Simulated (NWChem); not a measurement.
```
             SMILES       formula  geometry optimised at
-  ----------------  ------------  ---------------------
A       CC(F)(Cl)Cl      C2H3Cl2F          PBE0/def2-SVP
B            [Si]=S  SiS, singlet          PBE0/def2-SVP
C  FC(F)(C(F)(F)F)F          C2F6          PBE0/def2-SVP
D         C1=CCC=C1          C5H6          PBE0/def2-SVP
```

**Question.** Rank by dipole moment, lowest first, as NWChem gives it at B3LYP/STO-3G. Flexible species stand in one conformer each, which need not be the lowest.

**Answer.** C (0.00 D), D (0.53 D), B (1.17 D), A (2.42 D)
